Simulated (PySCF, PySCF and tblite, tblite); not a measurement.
# C₅H₁₃BO₂Si: conformers and averaged spectra

Which conformers does C₅H₁₃BO₂Si (`OB(O)C1CC[SiH2]CC1`) populate, and what do their averaged NMR parameters look like?

Computed with tblite 0.8.0 (tight binding) and PySCF 2.14.0 (DFT, with response routines of our own); each step states its level. Atoms count from 0 throughout.

## (1) The molecule as given

22 atoms, charge 0, multiplicity 1; geometry from: UFF geometry.

Bonds of the start (Å): B1–C3 1.61, B1–O2 1.47, C3–C4 1.55, C3–C8 1.56, C3–H11 1.10, C4–C5 1.53, C4–H12 1.12, C4–H13 1.11, C5–H14 1.11, C5–H15 1.12, C5–Si6 1.86, C7–C8 1.53, C7–H18 1.11, C7–H19 1.11, C8–H20 1.11, C8–H21 1.11, O0–B1 1.45, O0–H9 1.00, O2–H10 1.00, Si6–C7 1.86, Si6–H16 1.48, Si6–H17 1.47.

## (2) GFN2-xTB relaxation, conformer 1

What the job is given:

```
{"job": {"xc": "GFN2-xTB", "basis": "xTB", "kind": "relax"}, "charge": 0, "multiplicity": 1}
O     -3.133700     1.151600    -0.376600
B     -2.319600     0.026000     0.023500
O     -2.938000    -1.139600     0.668500
C     -0.726700     0.064000    -0.238600
C     -0.093300     1.220600     0.577700
C      1.364600     1.480700     0.186300
Si     2.396200    -0.048500     0.460800
C      1.389300    -1.403300    -0.314200
C     -0.075000    -1.310200     0.128000
H     -3.178900     1.742300     0.424300
H     -3.202000    -1.729200    -0.090200
H     -0.593800     0.241000    -1.316200
H     -0.166000     1.019700     1.672500
H     -0.648700     2.161900     0.370100
H      1.430900     1.777800    -0.879800
H      1.777900     2.309000     0.818200
H      2.527600    -0.301100     1.910200
H      3.710600     0.062000    -0.178600
H      1.801800    -2.388500    -0.013700
H      1.453300    -1.311400    -1.417000
H     -0.638100    -2.119600    -0.377800
H     -0.148500    -1.485800     1.224400
```

On the command line:

```bash
OMP_NUM_THREADS=1 python ens_run.py task.json out
```

One launch serves the whole session.

Standard output:

```text
step      E/eV     max force
  0    -774.47523    2.816
  1    -774.77347    1.729
  2    -774.89743    0.887
  3    -774.93144    0.792
  4    -774.97000    0.338
  5    -774.98000    0.247
  6    -775.00092    0.388
  7    -775.01067    0.319
  8    -775.01964    0.263
  9    -775.02451    0.148
 10    -775.02864    0.199
 11    -775.03349    0.267
 12    -775.04336    0.405
 13    -775.05671    1.073
 14    -775.08091    0.615
 15    -775.17382    0.752
 16    -775.20735    2.247
 17    -775.16313    2.704
 18    -775.31632    0.746
 19    -775.36814    0.944
 20    -775.42943    1.482
 21    -775.51758    1.367
 22    -775.58968    0.948
 23    -775.63539    0.947
 24    -775.69074    0.794
 25    -775.72443    0.685
 26    -775.76475    0.514
 27    -775.79344    0.565
 28    -775.82086    0.351
 29    -775.83778    0.526
 30    -775.85494    0.295
 31    -775.86657    0.318
 32    -775.87766    0.188
 33    -775.88453    0.167
 34    -775.89059    0.226
 35    -775.89482    0.166
 36    -775.89961    0.200
 37    -775.90457    0.158
 38    -775.90942    0.159
 39    -775.91339    0.223
 40    -775.91720    0.213
 41    -775.92152    0.218
 42    -775.92615    0.184
 43    -775.92963    0.124
 44    -775.93145    0.081
 45    -775.93277    0.078
 46    -775.93439    0.106
 47    -775.93584    0.104
 48    -775.93669    0.053
 49    -775.93709    0.046
 50    -775.93742    0.053
 51    -775.93787    0.068
 52    -775.93844    0.071
 53    -775.93900    0.054
 54    -775.93945    0.043
 55    -775.93980    0.041
 56    -775.94006    0.039
 57    -775.94006    0.039
 58    -775.94014    0.021
 59    -775.94024    0.017
 60    -775.94029    0.022
 61    -775.94038    0.020
 62    -775.94042    0.013
 63    -775.94047    0.014
 64    -775.94052    0.017
 65    -775.94059    0.020
 66    -775.94066    0.021
 67    -775.94073    0.022
 68    -775.94082    0.024
 69    -775.94093    0.028
 70    -775.94109    0.034
 71    -775.94129    0.032
 72    -775.94152    0.035
 73    -775.94177    0.038
 74    -775.94206    0.040
 75    -775.94238    0.045
 76    -775.94271    0.041
 77    -775.94308    0.044
 78    -775.94352    0.056
 79    -775.94400    0.057
 80    -775.94446    0.045
 81    -775.94484    0.037
 82    -775.94517    0.039
 83    -775.94549    0.037
 84    -775.94579    0.036
 85    -775.94603    0.029
 86    -775.94624    0.034
 87    -775.94643    0.044
 88    -775.94665    0.045
 89    -775.94687    0.029
 90    -775.94709    0.028
 91    -775.94723    0.030
 92    -775.94749    0.033
 93    -775.94773    0.040
 94    -775.94797    0.037
 95    -775.94815    0.029
 96    -775.94832    0.042
 97    -775.94848    0.042
 98    -775.94866    0.031
 99    -775.94893    0.030
100    -775.94906    0.025
101    -775.94924    0.025
102    -775.94942    0.030
103    -775.94966    0.042
104    -775.94993    0.046
105    -775.95018    0.037
106    -775.95036    0.029
107    -775.95051    0.030
108    -775.95067    0.035
109    -775.95088    0.045
110    -775.95109    0.039
111    -775.95128    0.056
112    -775.95145    0.028
113    -775.95167    0.035
114    -775.95178    0.039
115    -775.95195    0.039
116    -775.95207    0.030
117    -775.95222    0.031
118    -775.95235    0.038
119    -775.95246    0.030
120    -775.95254    0.019
121    -775.95261    0.018
122    -775.95268    0.033
123    -775.95277    0.035
124    -775.95287    0.031
125    -775.95297    0.015
126    -775.95305    0.015
127    -775.95311    0.027
128    -775.95318    0.026
129    -775.95331    0.021
130    -775.95349    0.021
131    -775.95369    0.023
132    -775.95384    0.025
133    -775.95395    0.023
134    -775.95404    0.021
135    -775.95413    0.016
136    -775.95423    0.018
137    -775.95430    0.021
138    -775.95439    0.020
139    -775.95448    0.021
140    -775.95461    0.028
141    -775.95476    0.031
142    -775.95492    0.029
143    -775.95506    0.024
144    -775.95516    0.024
145    -775.95523    0.020
146    -775.95530    0.019
147    -775.95536    0.013
148    -775.95541    0.012
149    -775.95544    0.015
150    -775.95548    0.013
151    -775.95551    0.010
152    -775.95553    0.008
153    -775.95554    0.008
154    -775.95555    0.007
155    -775.95556    0.005
156    -775.95557    0.007
157    -775.95559    0.008
158    -775.95559    0.007
159    -775.95560    0.005
160    -775.95561    0.005
161    -775.95561    0.005
162    -775.95562    0.004
163    -775.95562    0.005
164    -775.95563    0.007
165    -775.95563    0.007
166    -775.95564    0.005
167    -775.95564    0.005
168    -775.95565    0.004
169    -775.95565    0.004
```

Run time: 1.5 s. Hardware: 1 thread of Arm Neoverse V1, shared host.

Gain 1.480 eV; displacement 0.43 Å root mean square.

**GFN2-xTB relaxation, conformer 2**

What the job is given:

```
{"job": {"xc": "GFN2-xTB", "basis": "xTB", "kind": "relax"}, "charge": 0, "multiplicity": 1}
O     -3.088100    -0.359300     0.052900
B     -1.897100     0.463100     0.184500
O     -1.833400     1.477600     1.240200
C     -0.690100     0.285900    -0.874300
C      0.466800     1.298300    -0.695500
C      1.320400     1.128900     0.558800
Si     1.986000    -0.605700     0.691100
C      0.518100    -1.680100     0.323100
C     -0.185800    -1.189200    -0.948400
H     -3.684700     0.160500    -0.551600
H     -1.516400     1.001900     2.038000
H     -1.159000     0.497800    -1.848900
H      0.046000     2.332300    -0.701000
H      1.137800     1.223200    -1.593700
H      2.180400     1.841600     0.527300
H      0.733900     1.359600     1.482600
H      2.508000    -0.871900     2.046300
H      3.019500    -0.826500    -0.327000
H     -0.186700    -1.659000     1.187800
H      0.862800    -2.727800     0.177200
H      0.502800    -1.276500    -1.807200
H     -1.051600    -1.855300    -1.163200
```

Standard output:

```text
step      E/eV     max force
  0    -774.49258    2.596
  1    -774.76971    1.629
  2    -774.87857    0.884
  3    -774.91024    0.769
  4    -774.94778    0.322
  5    -774.95796    0.307
  6    -774.97652    0.414
  7    -774.98713    0.354
  8    -774.99678    0.255
  9    -775.00195    0.169
 10    -775.00626    0.200
 11    -775.01317    0.272
 12    -775.03294    0.677
 13    -774.97548    2.543
 14    -775.07388    0.777
 15    -775.11197    0.742
 16    -775.11111    3.402
 17    -775.23643    1.426
 18    -775.23040    2.081
 19    -775.22974    1.623
 20    -775.22812    1.872
 21    -775.22931    1.653
 22    -775.22894    1.686
 23    -775.23215    1.495
 24    -775.23657    1.337
 25    -775.25136    1.014
 26    -775.28490    0.730
 27    -775.38592    0.951
 28    -775.43256    2.506
 29    -775.60483    0.933
 30    -775.69588    0.522
 31    -775.70876    2.165
 32    -775.77354    0.923
 33    -775.79004    0.835
 34    -775.84464    0.892
 35    -775.86573    0.477
 36    -775.88159    0.308
 37    -775.88936    0.344
 38    -775.89552    0.263
 39    -775.90018    0.189
 40    -775.90493    0.292
 41    -775.90982    0.218
 42    -775.91527    0.173
 43    -775.91847    0.146
 44    -775.92019    0.113
 45    -775.92182    0.107
 46    -775.92400    0.110
 47    -775.92623    0.131
 48    -775.92776    0.103
 49    -775.92856    0.059
 50    -775.92917    0.052
 51    -775.92984    0.076
 52    -775.93041    0.070
 53    -775.93078    0.043
 54    -775.93104    0.037
 55    -775.93104    0.037
 56    -775.93116    0.035
 57    -775.93161    0.042
 58    -775.93171    0.040
 59    -775.93189    0.025
 60    -775.93207    0.038
 61    -775.93230    0.049
 62    -775.93250    0.043
 63    -775.93267    0.034
 64    -775.93283    0.035
 65    -775.93298    0.038
 66    -775.93309    0.032
 67    -775.93319    0.025
 68    -775.93329    0.031
 69    -775.93342    0.036
 70    -775.93357    0.030
 71    -775.93369    0.030
 72    -775.93378    0.033
 73    -775.93387    0.032
 74    -775.93397    0.028
 75    -775.93408    0.029
 76    -775.93419    0.036
 77    -775.93431    0.036
 78    -775.93444    0.036
 79    -775.93456    0.029
 80    -775.93466    0.030
 81    -775.93476    0.027
 82    -775.93488    0.038
 83    -775.93502    0.044
 84    -775.93517    0.037
 85    -775.93532    0.033
 86    -775.93546    0.030
 87    -775.93561    0.033
 88    -775.93575    0.028
 89    -775.93586    0.028
 90    -775.93599    0.035
 91    -775.93616    0.038
 92    -775.93646    0.055
 93    -775.93693    0.072
 94    -775.93757    0.068
 95    -775.93827    0.066
 96    -775.93896    0.070
 97    -775.93963    0.064
 98    -775.93970    0.099
 99    -775.94056    0.047
100    -775.94085    0.036
101    -775.94136    0.041
102    -775.94161    0.059
103    -775.94213    0.056
104    -775.94270    0.072
105    -775.94315    0.047
106    -775.94354    0.045
107    -775.94403    0.054
108    -775.94458    0.057
109    -775.94505    0.065
110    -775.94564    0.063
111    -775.94627    0.047
112    -775.94705    0.062
113    -775.94770    0.064
114    -775.94831    0.047
115    -775.94872    0.095
116    -775.94917    0.073
117    -775.94977    0.089
118    -775.95074    0.069
119    -775.95193    0.080
120    -775.95268    0.065
121    -775.95334    0.121
122    -775.95445    0.100
123    -775.95517    0.070
124    -775.95586    0.052
125    -775.95615    0.058
126    -775.95653    0.055
127    -775.95751    0.056
128    -775.95792    0.053
129    -775.95867    0.060
130    -775.95914    0.057
131    -775.95973    0.069
132    -775.96048    0.057
133    -775.96139    0.071
134    -775.96206    0.061
135    -775.96252    0.064
136    -775.96284    0.040
137    -775.96315    0.035
138    -775.96338    0.035
139    -775.96359    0.025
140    -775.96372    0.024
141    -775.96384    0.030
142    -775.96399    0.038
143    -775.96418    0.053
144    -775.96441    0.043
145    -775.96463    0.035
146    -775.96482    0.033
147    -775.96502    0.035
148    -775.96525    0.031
149    -775.96552    0.032
150    -775.96577    0.031
151    -775.96598    0.041
152    -775.96617    0.030
153    -775.96634    0.021
154    -775.96647    0.021
155    -775.96659    0.027
156    -775.96672    0.028
157    -775.96686    0.027
158    -775.96701    0.028
159    -775.96714    0.024
160    -775.96722    0.020
161    -775.96727    0.016
162    -775.96732    0.014
163    -775.96737    0.016
164    -775.96743    0.019
165    -775.96750    0.018
166    -775.96758    0.016
167    -775.96765    0.015
168    -775.96770    0.013
169    -775.96774    0.017
170    -775.96778    0.017
171    -775.96784    0.016
172    -775.96790    0.017
173    -775.96796    0.014
174    -775.96800    0.013
175    -775.96804    0.012
176    -775.96807    0.014
177    -775.96810    0.011
178    -775.96813    0.010
179    -775.96815    0.011
180    -775.96818    0.015
181    -775.96822    0.017
182    -775.96826    0.013
183    -775.96829    0.010
184    -775.96832    0.017
185    -775.96836    0.019
186    -775.96839    0.017
187    -775.96842    0.010
188    -775.96844    0.006
189    -775.96845    0.008
190    -775.96845    0.009
191    -775.96846    0.008
192    -775.96847    0.005
193    -775.96847    0.004
194    -775.96847    0.005
195    -775.96848    0.004
```

Run time: 1.7 s. Hardware: 1 thread of Arm Neoverse V1, shared host.

Relaxing gained 1.476 eV and moved the atoms by 0.56 Å on average (rms).

## (3) GFN2-xTB relaxation, conformer 3

What the job is given:

```
{"job": {"xc": "GFN2-xTB", "basis": "xTB", "kind": "relax"}, "charge": 0, "multiplicity": 1}
O      2.991800     0.387200     1.005700
B      2.159400     0.784600    -0.150400
O      2.688500     1.764500    -1.082600
C      0.697400     0.161100    -0.372700
C      0.414000    -0.969400     0.675600
C     -0.870200    -1.752300     0.356600
Si    -2.334100    -0.600900     0.308500
C     -1.746300     0.824300    -0.738700
C     -0.356400     1.278800    -0.294800
H      3.517700    -0.376400     0.686600
H      3.150700     1.232600    -1.773900
H      0.692000    -0.291900    -1.383000
H      0.344000    -0.536900     1.703000
H      1.259600    -1.697600     0.662200
H     -0.773600    -2.245900    -0.624600
H     -1.035900    -2.522800     1.151200
H     -2.626700    -0.119800     1.673500
H     -3.506300    -1.269300    -0.284500
H     -2.476900     1.659800    -0.647300
H     -1.712300     0.491900    -1.797000
H     -0.065700     2.125500    -0.961100
H     -0.421100     1.692300     0.739700
```

Standard output:

```text
step      E/eV     max force
  0    -774.35719    2.665
  1    -774.65201    1.661
  2    -774.77423    1.004
  3    -774.80504    0.736
  4    -774.84975    0.330
  5    -774.86330    0.348
  6    -774.91119    0.504
  7    -774.94359    0.533
  8    -774.99754    0.767
  9    -775.05638    0.794
 10    -775.14994    0.820
 11    -775.25540    1.037
 12    -775.35645    1.243
 13    -774.49137    8.986
 14    -775.39508    1.651
 15    -775.31068    1.446
 16    -775.55765    0.585
 17    -775.59073    0.540
 18    -775.66609    0.833
 19    -775.70472    0.378
 20    -775.73989    0.355
 21    -775.76500    0.350
 22    -775.79431    0.374
 23    -775.81056    0.284
 24    -775.82423    0.217
 25    -775.83351    0.177
 26    -775.83957    0.197
 27    -775.84386    0.121
 28    -775.84699    0.118
 29    -775.84924    0.096
 30    -775.85108    0.076
 31    -775.85269    0.085
 32    -775.85424    0.102
 33    -775.85587    0.115
 34    -775.85757    0.109
 35    -775.85913    0.089
 36    -775.86046    0.090
 37    -775.86169    0.079
 38    -775.86303    0.076
 39    -775.86461    0.099
 40    -775.86629    0.101
 41    -775.86778    0.084
 42    -775.86894    0.067
 43    -775.86981    0.064
 44    -775.87055    0.080
 45    -775.87130    0.082
 46    -775.87208    0.059
 47    -775.87280    0.053
 48    -775.87335    0.034
 49    -775.87335    0.034
 50    -775.87353    0.032
 51    -775.87418    0.043
 52    -775.87433    0.040
 53    -775.87464    0.030
 54    -775.87478    0.031
 55    -775.87496    0.028
 56    -775.87507    0.020
 57    -775.87514    0.018
 58    -775.87520    0.018
 59    -775.87528    0.020
 60    -775.87536    0.021
 61    -775.87542    0.018
 62    -775.87547    0.016
 63    -775.87550    0.017
 64    -775.87554    0.014
 65    -775.87558    0.013
 66    -775.87562    0.015
 67    -775.87566    0.014
 68    -775.87570    0.013
 69    -775.87575    0.015
 70    -775.87579    0.015
 71    -775.87584    0.015
 72    -775.87590    0.018
 73    -775.87597    0.023
 74    -775.87606    0.021
 75    -775.87613    0.017
 76    -775.87618    0.016
 77    -775.87622    0.013
 78    -775.87624    0.011
 79    -775.87626    0.009
 80    -775.87628    0.008
 81    -775.87629    0.009
 82    -775.87630    0.008
 83    -775.87631    0.007
 84    -775.87632    0.006
 85    -775.87633    0.007
 86    -775.87635    0.008
 87    -775.87636    0.008
 88    -775.87637    0.006
 89    -775.87637    0.006
 90    -775.87638    0.006
 91    -775.87639    0.010
 92    -775.87640    0.011
 93    -775.87641    0.008
 94    -775.87642    0.007
 95    -775.87643    0.007
 96    -775.87644    0.012
 97    -775.87646    0.019
 98    -775.87650    0.024
 99    -775.87655    0.023
100    -775.87660    0.015
101    -775.87662    0.010
102    -775.87664    0.009
103    -775.87665    0.009
104    -775.87666    0.009
105    -775.87667    0.007
106    -775.87668    0.008
107    -775.87669    0.006
108    -775.87670    0.004
109    -775.87670    0.004
```

It took 0.95 s on 1 thread of Arm Neoverse V1, shared host.

Relaxing gained 1.520 eV and moved the atoms by 0.32 Å on average (rms).

**GFN2-xTB relaxation, conformer 4**

What the job is given:

```
{"job": {"xc": "GFN2-xTB", "basis": "xTB", "kind": "relax"}, "charge": 0, "multiplicity": 1}
O     -2.793100     0.930600     0.890000
B     -2.276500     0.292800    -0.318500
O     -3.167300    -0.078600    -1.393100
C     -0.700200     0.004000    -0.451100
C      0.084400     1.328200    -0.379400
C      1.562900     1.158100    -0.739700
Si     2.374200    -0.058000     0.419500
C      1.184600    -1.489100     0.473200
C     -0.249500    -0.990500     0.668400
H     -3.033100     0.184100     1.503300
H     -3.465700    -1.001200    -1.186900
H     -0.542200    -0.482300    -1.433600
H     -0.010400     1.789100     0.633900
H     -0.344500     2.047600    -1.120200
H      1.665000     0.793200    -1.776000
H      2.088000     2.136000    -0.644800
H      2.481600     0.536000     1.767100
H      3.687700    -0.488300    -0.079300
H      1.457600    -2.169800     1.307400
H      1.256300    -2.051700    -0.481600
H     -0.928400    -1.869000     0.672400
H     -0.341900    -0.501800     1.668000
```

Standard output:

```text
step      E/eV     max force
  0    -774.42056    2.611
  1    -774.68212    1.515
  2    -774.78504    0.816
  3    -774.81491    0.763
  4    -774.85452    0.363
  5    -774.87073    0.353
  6    -774.91301    0.634
  7    -774.94902    0.682
  8    -775.00110    0.745
  9    -775.06312    0.800
 10    -775.15073    0.783
 11    -775.25375    1.133
 12    -775.28854    2.032
 13    -775.26615    2.618
 14    -775.47695    0.746
 15    -775.51713    0.539
 16    -775.60500    0.597
 17    -775.63438    0.472
 18    -775.67993    0.435
 19    -775.70906    0.382
 20    -775.73491    0.368
 21    -775.75891    0.447
 22    -775.77956    0.403
 23    -775.79808    0.241
 24    -775.80962    0.191
 25    -775.81744    0.165
 26    -775.82184    0.122
 27    -775.82522    0.099
 28    -775.82782    0.096
 29    -775.83015    0.101
 30    -775.83226    0.125
 31    -775.83477    0.161
 32    -775.83790    0.177
 33    -775.84130    0.144
 34    -775.84438    0.135
 35    -775.84723    0.119
 36    -775.85019    0.107
 37    -775.85334    0.119
 38    -775.85639    0.127
 39    -775.85931    0.118
 40    -775.86234    0.133
 41    -775.86531    0.113
 42    -775.86758    0.072
 43    -775.86904    0.069
 44    -775.87023    0.073
 45    -775.87156    0.077
 46    -775.87289    0.055
 47    -775.87390    0.074
 48    -775.87462    0.092
 49    -775.87530    0.070
 50    -775.87609    0.059
 51    -775.87664    0.050
 52    -775.87699    0.036
 53    -775.87699    0.036
 54    -775.87713    0.033
 55    -775.87751    0.020
 56    -775.87757    0.020
 57    -775.87774    0.017
 58    -775.87781    0.018
 59    -775.87792    0.023
 60    -775.87800    0.022
 61    -775.87808    0.017
 62    -775.87814    0.019
 63    -775.87820    0.021
 64    -775.87827    0.020
 65    -775.87833    0.018
 66    -775.87838    0.015
 67    -775.87842    0.015
 68    -775.87847    0.014
 69    -775.87850    0.013
 70    -775.87854    0.013
 71    -775.87857    0.015
 72    -775.87860    0.012
 73    -775.87862    0.012
 74    -775.87864    0.011
 75    -775.87866    0.011
 76    -775.87868    0.012
 77    -775.87870    0.011
 78    -775.87872    0.013
 79    -775.87873    0.013
 80    -775.87875    0.012
 81    -775.87877    0.013
 82    -775.87880    0.014
 83    -775.87882    0.010
 84    -775.87884    0.010
 85    -775.87885    0.011
 86    -775.87887    0.013
 87    -775.87890    0.012
 88    -775.87891    0.009
 89    -775.87893    0.010
 90    -775.87894    0.008
 91    -775.87896    0.008
 92    -775.87896    0.005
 93    -775.87897    0.005
 94    -775.87897    0.006
 95    -775.87898    0.008
 96    -775.87898    0.007
 97    -775.87899    0.004
```

Wall time 0.89 s (1 thread of Arm Neoverse V1, shared host).

The energy fell by 1.458 eV, and the atoms moved 0.34 Å (root mean square).

(Continued in part 2 of 4.)
